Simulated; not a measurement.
# C₂H₈BNSi, SMILES CC=NB[SiH3]: a geometry optimisation

Program: an electronic-structure code through its Python package.

The script, `run_opt.py`:
```python
import dft
from ase import Atoms
import numpy as np
import pandas as pd


def main() -> None:
    atoms = Atoms(["C", "C", "N", "B", "Si", "H", "H", "H", "H", "H", "H", "H", "H"], positions=[
        (-2.3261, 0.377, -0.7011),
        (-0.9519, 0.1677, -0.3437),
        (-0.6564, -0.0172, 0.8748),
        (0.8652, -0.2705, 1.3662),
        (2.3345, -0.3765, 0.1576),
        (-2.457, 1.4266, -1.2111),
        (-3.0005, 0.4161, 0.1904),
        (-2.6784, -0.3496, -1.4211),
        (-0.2023, 0.1703, -1.0939),
        (0.9811, -0.4403, 2.548),
        (2.1199, -1.448, -0.7818),
        (2.4948, 0.9204, -0.5142),
        (3.4974, -0.6108, 0.9448),
    ])
    c2h8bnsi = dft.Crystal.molecule_from_ase(atoms)

    base = (
        c2h8bnsi.calculation()
        .basis(gaussian="def2-SVP")
        .functional("r2SCAN")
    )
    symbols = [site.symbol for site in c2h8bnsi.cartesian_sites]
    start = np.array([site.position_ang for site in c2h8bnsi.cartesian_sites], dtype=float)
    def progress(event):
        if event["event"] == "relax_step":
            row = event["data"]
            print(f"step {row['step']:3d}  E = {row['lagrangian_ev']:.6f} eV  max force {row['allowed_force_max_ev_ang']:.4f} eV/A")


    r = base.relax(force_tolerance=0.01).session().plan().execute(on_event=progress).report
    end = np.array(r["positions_ang"])

    print(f"E = {r['free_energy_ev']:.6f} eV = {r['free_energy_ev'] / 27.211386246:.7f} Ha")
    print("converged:", r["converged"], " doubts:", r["published_state_doubts"] or "none")

    print("bond        before    after (A)")
    for i, j in [(0, 1), (0, 5), (0, 6), (0, 7), (1, 2), (1, 8), (2, 3), (3, 4), (3, 9), (4, 10), (4, 11), (4, 12)]:
        d0, d1 = (np.linalg.norm(xyz[i] - xyz[j]) for xyz in (start, end))
        print(f"{symbols[i]}{i}-{symbols[j]}{j}".ljust(10), f"{d0:8.4f} {d1:8.4f}")

    charges = r["charge_distribution"]
    table = pd.DataFrame({"atom": symbols, "mulliken": charges["mulliken_charges_e"], "lowdin": charges["lowdin_charges_e"]})
    print(table.round(3).to_string())
    print("dipole (e A):", np.round(charges["dipole_moment_e_ang"], 4) + 0.0)
    with open("c2h8bnsi_opt.xyz", "w") as handle:
        handle.write(f"{len(symbols)}\nrelaxed C2H8BNSi\n")
        handle.writelines(f"{s:2s} {x:11.6f} {y:11.6f} {z:11.6f}\n" for s, (x, y, z) in zip(symbols, end))


if __name__ == "__main__":
    main()
```

```console
$ python run_opt.py
step   1  E = -12237.230164 eV  max force 4.6849 eV/A
step   2  E = -12237.947693 eV  max force 2.4480 eV/A
step   3  E = -12238.055746 eV  max force 0.8463 eV/A
step   4  E = -12238.151267 eV  max force 0.5707 eV/A
step   5  E = -12238.213732 eV  max force 0.7493 eV/A
step   6  E = -12238.306660 eV  max force 1.0438 eV/A
step   7  E = -12238.424626 eV  max force 1.2005 eV/A
step   8  E = -12238.618889 eV  max force 1.0174 eV/A
step   9  E = -12238.753813 eV  max force 0.8209 eV/A
step  10  E = -12238.863463 eV  max force 0.7230 eV/A
step  11  E = -12238.966210 eV  max force 0.4939 eV/A
step  12  E = -12239.046376 eV  max force 0.5885 eV/A
step  13  E = -12239.092381 eV  max force 0.4863 eV/A
step  14  E = -12239.124778 eV  max force 0.2659 eV/A
step  15  E = -12239.134691 eV  max force 0.3611 eV/A
step  16  E = -12239.152822 eV  max force 0.1476 eV/A
step  17  E = -12239.154992 eV  max force 0.1226 eV/A
step  18  E = -12239.158107 eV  max force 0.1392 eV/A
step  19  E = -12239.160446 eV  max force 0.0528 eV/A
step  20  E = -12239.161487 eV  max force 0.0509 eV/A
step  21  E = -12239.162170 eV  max force 0.0766 eV/A
step  22  E = -12239.162931 eV  max force 0.0746 eV/A
step  23  E = -12239.163889 eV  max force 0.0704 eV/A
step  24  E = -12239.164831 eV  max force 0.0913 eV/A
step  25  E = -12239.166027 eV  max force 0.1006 eV/A
step  26  E = -12239.167548 eV  max force 0.1740 eV/A
step  27  E = -12239.170025 eV  max force 0.1165 eV/A
step  28  E = -12239.174787 eV  max force 0.1157 eV/A
step  29  E = -12239.177080 eV  max force 0.1755 eV/A
step  30  E = -12239.180105 eV  max force 0.1183 eV/A
step  31  E = -12239.182371 eV  max force 0.0542 eV/A
step  32  E = -12239.184124 eV  max force 0.0853 eV/A
step  33  E = -12239.185592 eV  max force 0.0492 eV/A
step  34  E = -12239.186764 eV  max force 0.0576 eV/A
step  35  E = -12239.187718 eV  max force 0.0472 eV/A
step  36  E = -12239.188082 eV  max force 0.0316 eV/A
step  37  E = -12239.188272 eV  max force 0.0216 eV/A
step  38  E = -12239.188321 eV  max force 0.0097 eV/A
E = -12239.188333 eV = -449.7818752 Ha
converged: True  doubts: none
bond        before    after (A)
C0-C1        1.4353   1.4978
C0-H5        1.1743   1.1031
C0-H6        1.1185   1.0986
C0-H7        1.0819   1.1034
C1-N2        1.2674   1.2565
C1-H8        1.0605   1.1077
N2-B3        1.6189   1.3518
B3-Si4       1.9055   2.0247
B3-H9        1.1995   1.2141
Si4-H10      1.4411   1.4987
Si4-H11      1.4693   1.4989
Si4-H12      1.4237   1.4991
   atom  mulliken  lowdin
0     C    -0.043   0.014
1     C    -0.060  -0.025
2     N     0.020   0.260
3     B    -0.137  -0.424
4    Si     0.204   0.310
5     H     0.067   0.025
6     H     0.063   0.018
7     H     0.068   0.025
8     H     0.059   0.012
9     H    -0.014  -0.011
10    H    -0.081  -0.073
11    H    -0.072  -0.065
12    H    -0.074  -0.066
dipole (e A): [-0.6156  0.1544 -0.238 ]
```

File `c2h8bnsi_opt.xyz` afterwards:
```text
13
relaxed C2H8BNSi
C    -2.361299    0.052291   -0.561080
C    -1.145763    0.913812   -0.407375
N    -0.153399    0.626062    0.307535
B     0.921237    0.285061    1.053355
Si    2.432507   -0.768250    0.213197
H    -3.263601    0.607711   -0.254149
H    -2.276215   -0.864196    0.038620
H    -2.504018   -0.217719   -1.621390
H    -1.141225    1.867632   -0.970580
H     0.960602    0.624235    2.218488
H     2.174073   -1.099021   -1.225495
H     3.720503   -0.004441    0.280062
H     2.656896   -2.057976    0.943712
```

Caveats:
- Total energies depend on the basis set; only differences at equal settings carry meaning.
- The end point is the stationary point reached from this start; no frequency run checks that it is a minimum, and the basis set is modest.
- The Löwdin charges here are taken after orthogonalising the functions within each atom; they differ from plain Löwdin charges, and their signs can be unphysical.
- Wall time of the script: 4.9 min on 1 thread of Arm Neoverse V1 (shared host), peak memory 0.29 GiB.

(Lines on the test bed's own set-up are left out of the output.)
